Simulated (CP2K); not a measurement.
**CHAlClNO (SMILES O=C=[N][AlH][Cl]) at PM6**

What is the energy change on altering one bond length of CHAlClNO at PM6? 

The calculation is run with CP2K 2026.2.

1 further run of the same task is left out (set aside as unsound or not needed).

## 1. The molecule

The species is CHAlClNO (6 atoms), meant as a singlet with charge 0. As SMILES, `O=C=[N][AlH][Cl]`. The coordinates come from a PBE0-D4/def2-TZVP relaxation. This is one conformer, not always the lowest.

Bond lengths: O1–C2 1.164 Å, C2–N3 1.197 Å, N3–Al4 1.756 Å, Al4–Cl5 2.083 Å, Al4–H6 1.562 Å. Angles: O1–C2–N3 179.3°, C2–N3–Al4 173.9°, N3–Al4–Cl5 117.9°, N3–Al4–H6 120.9°, Cl5–Al4–H6 121.2°.

## 2. Energy and gradient at PM6

The input, molecule.xyz:

```xyz
6

O     -0.593600    -1.778800    -2.271400
C     -0.424200    -1.086600    -1.351600
N     -0.264000    -0.376900    -0.401600
Al     0.146900     0.686500     0.934400
Cl     2.090200     1.431800     1.025300
H     -0.913300     1.060100     2.018700
```

The input, qs.inp:

```
&FORCE_EVAL
  METHOD QS
  &DFT
    ! Quickstep
    &QS
      METHOD PM6
      EPS_DEFAULT 1.0E-10
      &SE
        &COULOMB
          CUTOFF [angstrom] 50
          RC_RANGE [angstrom] 0
        &END COULOMB
        &EXCHANGE
          CUTOFF [angstrom] 50
          RC_RANGE [angstrom] 0
        &END EXCHANGE
      &END SE
    &END QS
    &POISSON
      PERIODIC NONE
      POISSON_SOLVER ANALYTIC
    &END POISSON
    ! self-consistent field
    &SCF
      SCF_GUESS ATOMIC
      EPS_SCF 1.0E-06
      MAX_SCF 100
      &DIAGONALIZATION
        ALGORITHM STANDARD
      &END DIAGONALIZATION
      &MIXING
        METHOD DIRECT_P_MIXING
        ALPHA 0.4
      &END MIXING
    &END SCF
    &PRINT
      &MOMENTS
        PERIODIC F
        REFERENCE COM
        MAX_MOMENT 1
      &END MOMENTS
      &MO ON
        ENERGIES T
        OCCUPATION_NUMBERS T
        NDIGITS 6
        &EACH
          QS_SCF 0
        &END EACH
        ADD_LAST NUMERIC
      &END MO
      &HIRSHFELD OFF
      &END HIRSHFELD
    &END PRINT
  &END DFT
  ! structure
  &SUBSYS
    &CELL
      ABC 11 11.2 12.3
      PERIODIC NONE
    &END CELL
    &TOPOLOGY
      COORD_FILE_NAME molecule.xyz
      COORD_FILE_FORMAT XYZ
      &CENTER_COORDINATES
      &END CENTER_COORDINATES
    &END TOPOLOGY
  &END SUBSYS
  ! extra output
  &PRINT
    &FORCES ON
    &END FORCES
  &END PRINT
&END FORCE_EVAL

&GLOBAL
  PROJECT_NAME qs
  RUN_TYPE ENERGY_FORCE
  PRINT_LEVEL MEDIUM
&END GLOBAL
```

Started as:

```sh
$ OMP_NUM_THREADS=1 cp2k.psmp -i qs.inp -o qs.out
```

The log of the run:

```text
CP2K| version string:                                       CP2K version 2026.2
[...]
 GLOBAL| Method name                                                        CP2K
[...]
 GLOBAL| Run type                                                   ENERGY_FORCE
[...]
                             - Atoms:                                          6
[...]
                             - Spherical basis functions:                     31
[...]
 Number of electrons:                                                         26
[...]
     1 P_Mix/Diag. 0.40E+00    0.0     0.76853125       -28.2648292034 -2.83E+01
[...]
    16 DIIS/Diag.  0.49E-07    0.0     0.00000012       -33.5758277557 -2.07E-12
  *** SCF run converged in    16 steps ***
  Core-core repulsion energy [eV]:                           1352.71347063436156
  Core Hamiltonian energy [eV]:                             -1498.09090921040729
  Two-electron integral energy [eV]:                        -1536.53459757358200
  Electronic energy [eV]:                                   -2266.35820799719841
  Total energy [eV]:                                         -913.64473736283685
  Atomic reference energy [eV]:                               911.35545259217167
  Heat of formation [kcal/mol]:                               -52.79216513747728
[...]
 SE_DIPOLE| Moment [Debye]          1.38997728      -0.99908303      -2.16258621
 SE_DIPOLE| Derivative [a.u.]       0.00000000       0.00000000       0.00000000
 ENERGY| Total FORCE_EVAL ( QS ) energy [hartree]            -33.575827755731915
 FORCES| Atomic forces [hartree/bohr]
 FORCES|   Atom     x               y               z               |f|
 FORCES|      1 -7.16491340E-03 -2.11248984E-02 -2.70534553E-02   3.50640380E-02
 FORCES|      2  1.04397560E-02  1.41353896E-02  1.52190634E-02   2.32468845E-02
 FORCES|      3 -2.38246429E-03  8.70904951E-03  1.38829522E-02   1.65607983E-02
 FORCES|      4 -1.06466870E-03  2.40009824E-03  4.01936503E-03   4.80096722E-03
 FORCES|      5 -3.51127994E-03 -2.63482932E-03 -2.03373485E-03   4.83812874E-03
 FORCES|      6  3.68357028E-03 -1.48480961E-03 -4.03419053E-03   5.66109908E-03
 FORCES| Sum     3.33066907E-16  1.38777878E-16 -5.55111512E-17
 FORCES| Total atomic force                                       3.65067599E-16
[...]
```

It took 0.86 s on 1 thread of Intel Xeon 6975P-C (Granite Rapids), shared host; peak memory 0.19 GiB.

## 3. The distorted shape

The input, molecule.xyz:

```xyz
6

O     -1.759595    -2.225986    -2.325941
C     -1.590195    -1.533786    -1.406141
N     -1.429995    -0.824086    -0.456141
Al    -1.019095     0.239314     0.879859
Cl     2.090200     1.431800     1.025300
H     -2.079295     0.612914     1.964159
```

The input, run.inp:

```
&GLOBAL
 PROJECT run
 RUN_TYPE ENERGY_FORCE
 PRINT_LEVEL MEDIUM
&END GLOBAL

&FORCE_EVAL
 METHOD Quickstep
 &DFT
  &QS
   METHOD PM6
   EPS_DEFAULT 1.0E-10
   &SE
    &COULOMB
     CUTOFF [angstrom] 50
     RC_RANGE [angstrom] 0
    &END COULOMB
    &EXCHANGE
     CUTOFF [angstrom] 50
     RC_RANGE [angstrom] 0
    &END EXCHANGE
   &END SE
  &END QS
  &POISSON
   PERIODIC NONE
   POISSON_SOLVER ANALYTIC
  &END POISSON
  &SCF
   SCF_GUESS ATOMIC
   EPS_SCF 1.0E-06
   MAX_SCF 100
   &DIAGONALIZATION
    ALGORITHM STANDARD
   &END DIAGONALIZATION
   &MIXING
    METHOD DIRECT_P_MIXING
    ALPHA 0.4
   &END MIXING
  &END SCF
  &PRINT
   &MOMENTS
    PERIODIC F
    REFERENCE COM
    MAX_MOMENT 1
   &END MOMENTS
   &MO ON
    ENERGIES T
    OCCUPATION_NUMBERS T
    NDIGITS 6
    &EACH
     QS_SCF 0
    &END EACH
    ADD_LAST NUMERIC
   &END MO
   &HIRSHFELD OFF
   &END HIRSHFELD
  &END PRINT
 &END DFT
 &SUBSYS
  &CELL
   ABC 12.2 11.7 12.3
   PERIODIC NONE
  &END CELL
  &TOPOLOGY
   COORD_FILE_NAME molecule.xyz
   COORD_FILE_FORMAT XYZ
   &CENTER_COORDINATES
   &END CENTER_COORDINATES
  &END TOPOLOGY
 &END SUBSYS
 &PRINT
  &FORCES ON
  &END FORCES
 &END PRINT
&END FORCE_EVAL
```

Started as:

```sh
$ OMP_NUM_THREADS=1 cp2k.psmp -i run.inp > run.out 2>&1
```

The log of the run:

```text
CP2K| version string:                                       CP2K version 2026.2
[...]
 GLOBAL| Method name                                                        CP2K
[...]
 GLOBAL| Run type                                                   ENERGY_FORCE
[...]
                             - Atoms:                                          6
[...]
                             - Spherical basis functions:                     31
[...]
 Number of electrons:                                                         26
[...]
     1 P_Mix/Diag. 0.40E+00    0.0     0.79513865       -28.4655531805 -2.85E+01
[...]
    18 DIIS/Diag.  0.16E-06    0.0     0.00000045       -33.4214091626 -2.59E-12
  *** SCF run converged in    18 steps ***
  Core-core repulsion energy [eV]:                           1241.76329250285357
  Core Hamiltonian energy [eV]:                             -1501.10639485084175
  Two-electron integral energy [eV]:                        -1300.19938280604970
  Electronic energy [eV]:                                   -2151.20608625386694
  Total energy [eV]:                                         -909.44279375101314
  Atomic reference energy [eV]:                               911.35545259217167
  Heat of formation [kcal/mol]:                                44.10696418722723
[...]
 SE_DIPOLE| Moment [Debye]         10.34040061       3.06474400      -0.82629254
 SE_DIPOLE| Derivative [a.u.]       0.00000000       0.00000000       0.00000000
 ENERGY| Total FORCE_EVAL ( QS ) energy [hartree]            -33.421409162617834
 FORCES| Atomic forces [hartree/bohr]
 FORCES|   Atom     x               y               z               |f|
 FORCES|      1 -6.92984578E-03 -1.40267211E-02 -1.68542520E-02   2.29964667E-02
 FORCES|      2  1.24994452E-02 -3.49566441E-03 -1.14654644E-02   1.73179870E-02
 FORCES|      3  9.31654892E-03  3.90279213E-02  5.19838896E-02   6.56681163E-02
 FORCES|      4  8.91384172E-03 -1.24401013E-02 -2.26471167E-02   2.73332140E-02
 FORCES|      5 -3.87679941E-02 -1.47696268E-02 -1.66932866E-03   4.15197050E-02
 FORCES|      6  1.49680041E-02  5.70419218E-03  6.52272257E-04   1.60313572E-02
 FORCES| Sum     1.94289029E-16 -5.41233725E-16  5.55111512E-17
 FORCES| Total atomic force                                       5.77722822E-16
[...]
```

It took 0.84 s on 1 thread of Intel Xeon 6975P-C (Granite Rapids), shared host; peak memory 0.19 GiB.

## 4. Outcome

At PM6:

| quantity | value |
| --- | --- |
| first shape: total energy | -33.57583 Eh |
| first shape: dipole moment | 2.76 D |
| first shape: HOMO energy | -11.00 eV |
| first shape: heat of formation at this unrelaxed shape | -52.8 kcal/mol |
| first shape: largest force on an atom | 1.803 eV/Å |
| distorted shape: total energy | -33.42141 Eh |
| distorted shape: dipole moment | 10.82 D |
| distorted shape: HOMO energy | -8.78 eV |
| distorted shape: heat of formation at this unrelaxed shape | 44.1 kcal/mol |
| distorted shape: largest force on an atom | 3.377 eV/Å |
| energy change with the Al4–Cl5 bond stretched from 2.083 to 3.333 Å | 4.202 eV |

**Reading.** With the Al4–Cl5 bond stretched from 2.083 to 3.333 Å the energy rises by 4.20 eV (405 kJ/mol). The first shape isn't relaxed at this level, so the change isn't measured from a minimum. The largest force (first shape) is 1.80 eV/Å: the shape isn't a stationary point for this species at this level.
